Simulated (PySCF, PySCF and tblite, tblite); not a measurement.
# C3H9NSeSi: a path driven as rotation about a bond, and NMR exchange, part 2 of 2

PySCF and tblite. Atoms count from 0.

### Step 7. Shieldings, start: PBE0/pcSseg-1 in acetone

Job settings and geometry (Å):

```
{"job": {"kind": "nmr", "xc": "PBE0", "basis": "pcSseg-1", "solvent": "acetone", "pop": false}, "charge": 0, "multiplicity": 1}
C     -0.702585     1.298354     0.025770
N     -0.556616    -0.135043     0.005790
C     -1.793589    -0.884842     0.017584
C      0.612117    -0.758333    -0.020797
Si     2.287994     0.154533    -0.037781
Se     0.698832    -2.569048    -0.042982
H     -1.270164     1.626259    -0.849347
H      0.267486     1.786646     0.016789
H     -1.242773     1.604585     0.925767
H     -2.639085    -0.202751     0.034955
H     -1.828368    -1.536481     0.893569
H     -1.853313    -1.522621    -0.867168
H      3.342566    -0.841534    -0.068834
H      2.356715     0.978359     1.174795
H      2.316369     1.009907    -1.230022
```

Output:

```text
coarse grid: 56656 points
cycle   1  E = -2864.5802291573  dE = -4.476e-01  |g| = 6.725e-01  |ddm| = 3.547e+00
cycle   2  E = -2864.5552299446  dE =  2.500e-02  |g| = 5.215e-01  |ddm| = 9.760e-01
cycle   3  E = -2864.5915921621  dE = -3.636e-02  |g| = 3.378e-01  |ddm| = 8.204e-01
cycle   4  E = -2864.6178290905  dE = -2.624e-02  |g| = 3.721e-02  |ddm| = 3.233e-01
cycle   5  E = -2864.6179804101  dE = -1.513e-04  |g| = 1.309e-02  |ddm| = 3.261e-02
cycle   6  E = -2864.6180194447  dE = -3.903e-05  |g| = 4.786e-03  |ddm| = 1.359e-02
cycle   7  E = -2864.6180240706  dE = -4.626e-06  |g| = 1.381e-03  |ddm| = 4.525e-03
final grid: 117968 points
cycle   8  E = -2864.6180922612  dE =  5.023e-07  |g| = 2.060e-03  |ddm| = 3.764e-03
cycle   9  E = -2864.6180904348  dE =  1.826e-06  |g| = 3.369e-03  |ddm| = 5.513e-03
cycle  10  E = -2864.6180933472  dE = -2.912e-06  |g| = 3.750e-04  |ddm| = 3.524e-03
cycle  11  E = -2864.6180933774  dE = -3.013e-08  |g| = 4.230e-05  |ddm| = 2.782e-04
cycle  12  E = -2864.6180933777  dE = -3.747e-10  |g| = 1.848e-05  |ddm| = 5.296e-05
converged SCF energy = -2864.6180933777

GIAO shielding tensors (ppm)
atom      isotropic    diamagn.    paramagn.     s11        s22        s33       span
  0 C      137.085     248.413    -111.328    109.001    122.514    179.741     70.741
  1 N       55.285     331.506    -276.221   -121.854    103.194    184.514    306.368
  2 C      139.443     245.500    -106.057    120.459    129.081    168.787     48.328
  3 C      -46.506     256.540    -303.046   -200.809    -71.269    132.561    333.370
  4 Si     413.671     880.034    -466.363    331.860    446.372    462.783    130.923
  5 Se     808.126    3001.590   -2193.464    -79.995    872.969   1631.404   1711.399
  6 H       27.838      30.027      -2.189     24.046     25.861     33.608      9.562
  7 H       28.107      31.701      -3.595     23.463     29.539     31.317      7.854
  8 H       27.837      30.027      -2.190     24.038     25.866     33.606      9.568
  9 H       28.135      29.113      -0.978     23.623     28.043     32.739      9.115
 10 H       27.958      29.313      -1.355     23.158     27.096     33.620     10.462
 11 H       27.937      29.319      -1.382     23.104     27.139     33.569     10.465
 12 H       26.898      28.873      -1.975     22.032     28.389     30.273      8.241
 13 H       26.747      29.126      -2.380     22.748     26.144     31.348      8.600
 14 H       26.744      29.125      -2.381     22.738     26.147     31.347      8.609
```

Run time: 24 s. Hardware: 1 thread of Arm Neoverse V1, shared host.

This run: HOMO -5.80 eV, LUMO -1.30 eV; dipole 7.11 D.

### Step 8. Shieldings, saddle of leg 1: PBE0/pcSseg-1 in acetone

Job settings and geometry (Å):

```
{"job": {"kind": "nmr", "xc": "PBE0", "basis": "pcSseg-1", "solvent": "acetone", "pop": false}, "charge": 0, "multiplicity": 1}
C     -0.975641     1.207670    -0.745270
N     -0.404067     0.223427     0.153945
C     -1.416659    -0.623181     0.755553
C      0.622792    -0.530632    -0.464157
Si     2.273448    -0.207657     0.414481
Se     0.360799    -1.608822    -1.856252
H     -1.504393     0.743486    -1.590562
H     -0.173862     1.834441    -1.134588
H     -1.673467     1.829524    -0.186201
H     -2.113220     0.003902     1.310342
H     -0.932071    -1.313238     1.445668
H     -1.973643    -1.204548     0.006322
H      3.329347    -0.987010    -0.223607
H      2.069282    -0.598190     1.808546
H      2.511355     1.230828     0.305780
```

Output:

```text
coarse grid: 56656 points
cycle   1  E = -2864.5433599079  dE = -5.261e-01  |g| = 6.824e-01  |ddm| = 3.585e+00
cycle   2  E = -2864.5341849025  dE =  9.175e-03  |g| = 4.621e-01  |ddm| = 5.989e-01
cycle   3  E = -2864.5507845501  dE = -1.660e-02  |g| = 2.863e-01  |ddm| = 5.548e-01
cycle   4  E = -2864.5725215916  dE = -2.174e-02  |g| = 7.607e-02  |ddm| = 3.105e-01
cycle   5  E = -2864.5736428690  dE = -1.121e-03  |g| = 1.685e-02  |ddm| = 8.211e-02
cycle   6  E = -2864.5737091159  dE = -6.625e-05  |g| = 4.198e-03  |ddm| = 2.073e-02
cycle   7  E = -2864.5737123898  dE = -3.274e-06  |g| = 1.239e-03  |ddm| = 4.127e-03
final grid: 117968 points
cycle   8  E = -2864.5737036417  dE =  6.183e-07  |g| = 2.053e-03  |ddm| = 3.548e-03
cycle   9  E = -2864.5737002918  dE =  3.350e-06  |g| = 4.132e-03  |ddm| = 5.723e-03
cycle  10  E = -2864.5737046770  dE = -4.385e-06  |g| = 4.881e-04  |ddm| = 3.978e-03
cycle  11  E = -2864.5737047301  dE = -5.317e-08  |g| = 4.522e-05  |ddm| = 3.883e-04
cycle  12  E = -2864.5737047306  dE = -5.266e-10  |g| = 1.372e-05  |ddm| = 6.082e-05
converged SCF energy = -2864.5737047306

GIAO shielding tensors (ppm)
atom      isotropic    diamagn.    paramagn.     s11        s22        s33       span
  0 C      135.969     247.590    -111.621     93.283    132.424    182.201     88.918
  1 N      148.580     325.709    -177.129     61.076    118.595    266.069    204.993
  2 C      135.975     247.587    -111.612     93.290    132.438    182.197     88.907
  3 C     -209.195     258.653    -467.848   -541.805   -191.830    106.049    647.853
  4 Si     418.445     880.091    -461.646    365.133    423.872    466.331    101.198
  5 Se   -1457.351    2999.814   -4457.165  -5070.637  -1532.592   2231.178   7301.815
  6 H       28.692      30.526      -1.834     24.522     28.136     33.420      8.898
  7 H       29.100      30.758      -1.658     24.402     27.334     35.564     11.162
  8 H       28.451      30.250      -1.800     25.465     26.531     33.356      7.891
  9 H       28.451      30.250      -1.799     25.466     26.531     33.357      7.891
 10 H       29.101      30.758      -1.656     24.404     27.335     35.566     11.162
 11 H       28.691      30.525      -1.833     24.520     28.135     33.418      8.898
 12 H       27.066      28.701      -1.636     23.360     27.033     30.804      7.443
 13 H       27.241      29.082      -1.841     23.916     26.956     30.851      6.936
 14 H       27.240      29.080      -1.840     23.918     26.951     30.852      6.934
```

Wall time 25 s (1 thread of Arm Neoverse V1, shared host).

Key values: HOMO -6.34 eV, LUMO -2.82 eV; dipole 2.30 D.

### Step 9. Single-point energy: PBE0/pcSseg-1 in acetone

Job settings and geometry (Å):

```
{"job": {"kind": "sp", "xc": "PBE0", "basis": "pcSseg-1", "solvent": "acetone", "pop": false}, "charge": 0, "multiplicity": 1}
C     -0.724652     0.029517     1.598558
N     -0.433121     0.227947     0.193423
C     -0.260628     1.623386    -0.155546
C      0.665410    -0.557481    -0.229140
Si     2.443212    -0.335670     0.443316
Se     0.337181    -1.801118    -1.443180
H      0.079923     0.383429     2.259471
H     -0.883252    -1.033756     1.774749
H     -1.642639     0.565026     1.838472
H     -1.180248     2.154849     0.087119
H     -0.087365     1.695367    -1.228634
H      0.578269     2.099096     0.372898
H      3.285160    -0.008802    -0.703201
H      2.812432    -1.600847     1.070658
H      2.485085     0.748511     1.427967
```

Output:

```text
coarse grid: 56656 points
cycle   1  E = -2864.5379563804  dE = -5.115e-01  |g| = 6.870e-01  |ddm| = 3.593e+00
cycle   2  E = -2864.5257082321  dE =  1.225e-02  |g| = 4.794e-01  |ddm| = 6.483e-01
cycle   3  E = -2864.5449364028  dE = -1.923e-02  |g| = 3.006e-01  |ddm| = 6.027e-01
cycle   4  E = -2864.5689364441  dE = -2.400e-02  |g| = 7.416e-02  |ddm| = 3.258e-01
cycle   5  E = -2864.5699701528  dE = -1.034e-03  |g| = 1.743e-02  |ddm| = 7.823e-02
cycle   6  E = -2864.5700394110  dE = -6.926e-05  |g| = 3.813e-03  |ddm| = 1.952e-02
cycle   7  E = -2864.5700421285  dE = -2.717e-06  |g| = 1.273e-03  |ddm| = 3.816e-03
final grid: 117968 points
cycle   8  E = -2864.5700703879  dE =  4.363e-07  |g| = 1.904e-03  |ddm| = 3.557e-03
cycle   9  E = -2864.5700681242  dE =  2.264e-06  |g| = 3.556e-03  |ddm| = 5.175e-03
cycle  10  E = -2864.5700712044  dE = -3.080e-06  |g| = 5.322e-04  |ddm| = 3.550e-03
cycle  11  E = -2864.5700712726  dE = -6.821e-08  |g| = 4.596e-05  |ddm| = 4.472e-04
cycle  12  E = -2864.5700712732  dE = -5.416e-10  |g| = 1.315e-05  |ddm| = 5.725e-05
converged SCF energy = -2864.5700712732
```

It took 14 s on 1 thread of Arm Neoverse V1, shared host.

In short: HOMO -6.33 eV, LUMO -2.80 eV; dipole 3.55 D.

### Step 10. Kinetics and line shapes

Job settings and geometry (Å):

```
{"job": {"smiles": "CN(C)C([SiH3])=[Se]", "charge": 0, "mult": 1, "motion": "rotation", "what": "amide", "atoms": [3, 1], "drives": [{"terms": [["t", [4, 3, 1, 0], 0.25], ["t", [4, 3, 1, 2], 0.25], ["t", [5, 3, 1, 0], 0.25], ["t", [5, 3, 1, 2], 0.25]], "by": 180, "n": 12}], "flip": [3, 1], "study": "path", "level": {"kind": "nmr", "xc": "PBE0", "basis": "pcSseg-1", "solvent": "acetone"}, "fields": [60, 80, 900], "first": 1, "seed": 136, "kind": "path"}, "charge": 0, "multiplicity": 1}
C     -0.702585     1.298354     0.025770
N     -0.556616    -0.135043     0.005790
C     -1.793589    -0.884842     0.017584
C      0.612117    -0.758333    -0.020797
Si     2.287994     0.154533    -0.037781
Se     0.698832    -2.569048    -0.042982
H     -1.270164     1.626259    -0.849347
H      0.267486     1.786646     0.016789
H     -1.242773     1.604585     0.925767
H     -2.639085    -0.202751     0.034955
H     -1.828368    -1.536481     0.893569
H     -1.853313    -1.522621    -0.867168
H      3.342566    -0.841534    -0.068834
H      2.356715     0.978359     1.174795
H      2.316369     1.009907    -1.230022
```

Output:

```text
stationary points (kcal/mol above the start)
  n  kind          group   xTB      DFT    lowest mode
  0  minimum      Cs       0.00     0.00      58.2
  1  saddle       Cs      19.73    27.70    -122.6
  2  saddle       Cs      20.81    29.93    -105.6
  3  minimum      Cs       0.00     0.00      56.3

GFN2-xTB energies: T/K, barrier G, reaction G (kcal/mol), k forward, k back (1/s)
 150.00    19.11    -0.01   9.11e-16   8.87e-16
 200.00    19.21    -0.01    8.9e-09   8.69e-09
 250.00    19.33    -0.01   0.000145   0.000142
 298.15    19.45    -0.01     0.0788     0.0773
 350.00    19.58    -0.01       10.2         10
 400.00    19.72    -0.01        343        337
 500.00    20.02    -0.01   4.83e+04   4.77e+04

PBE0/pcSseg-1 + D3(BJ), IEF-PCM acetone energies: T/K, barrier G, reaction G (kcal/mol), k forward, k back (1/s)
 150.00    27.08    -0.01    2.2e-27   2.14e-27
 200.00    27.18    -0.01   1.66e-17   1.62e-17
 250.00    27.29    -0.01   1.45e-11   1.42e-11
 298.15    27.41    -0.01   1.02e-07   9.97e-08
 350.00    27.55    -0.01   9.44e-05   9.26e-05
 400.00    27.69    -0.01      0.013     0.0128
 500.00    27.99    -0.01       13.4       13.2
```

Barriers by level (kcal/mol; entropies in cal/(mol K)). Zero-point and thermal terms come from xTB in every row. ΔG‡ leaves symmetry out; the rate counts equivalent paths (a factor of 2) and all 2 saddles; effective ΔG‡, where given, is the barrier that would give that rate by Eyring's equation alone:

```tsv
level	ΔE‡	with zero-point	ΔH‡	ΔS‡	ΔG‡ (298 K)	ΔE of reaction	k at 298 K (1/s)	effective ΔG‡
GFN2-xTB	19.73	18.93	18.46	-3.3	19.45	0.00	0.079	18.96
PBE0/pcSseg-1 + D3(BJ), IEF-PCM acetone	27.70	26.90	26.43	-3.3	27.41	0.00	1e-07	26.99
```

Sites that the driver pairs across this motion, and where their lines would merge (no couplings; faster rotations or exchange between molecules can average them sooner):

```tsv
nucleus	sites: shielding (ppm)	proton frequency (MHz)	spread (Hz)	coalescence (K)	lines at 298 K
¹³C	C0: 137.1; C2: 139.4	60	36	534	2
¹³C	C0: 137.1; C2: 139.4	80	47	540	2
¹³C	C0: 137.1; C2: 139.4	900	534	596	2
¹H	H6, H7, H8: 27.93; H9, H10, H11: 28.01	60	5	495	2
¹H	H6, H7, H8: 27.93; H9, H10, H11: 28.01	80	7	500	2
¹H	H6, H7, H8: 27.93; H9, H10, H11: 28.01	900	75	550	2
```

### Step 11. Outcome

What follows sums up all 2 parts.

| quantity | value |
| --- | --- |
| barrier (PBE0/pcSseg-1 + D3(BJ), IEF-PCM acetone) | ΔE‡ 27.7, ΔG‡(298 K) 27.4 kcal/mol |
| barrier (GFN2-xTB) | ΔE‡ 19.7 kcal/mol |
| rate at 298 K | 1e-07 s⁻¹ |
| end of the path | the start, renumbered or mirrored |
| coalescence of ¹³C C0 | 596 K at 900 MHz |

In words: The barrier is 27.7 kcal/mol at the DFT level (xTB: 19.7); with thermal terms and the count of paths the DFT value gives a rate of 1e-07 s⁻¹ at 298 K. An error of 1.4 kcal/mol changes that rate tenfold. The ¹³C lines of C0 and its partners, 534 Hz apart at 900 MHz, merge at 596 K, so by this path alone the exchange at 298 K is slow for them; other paths were not followed.
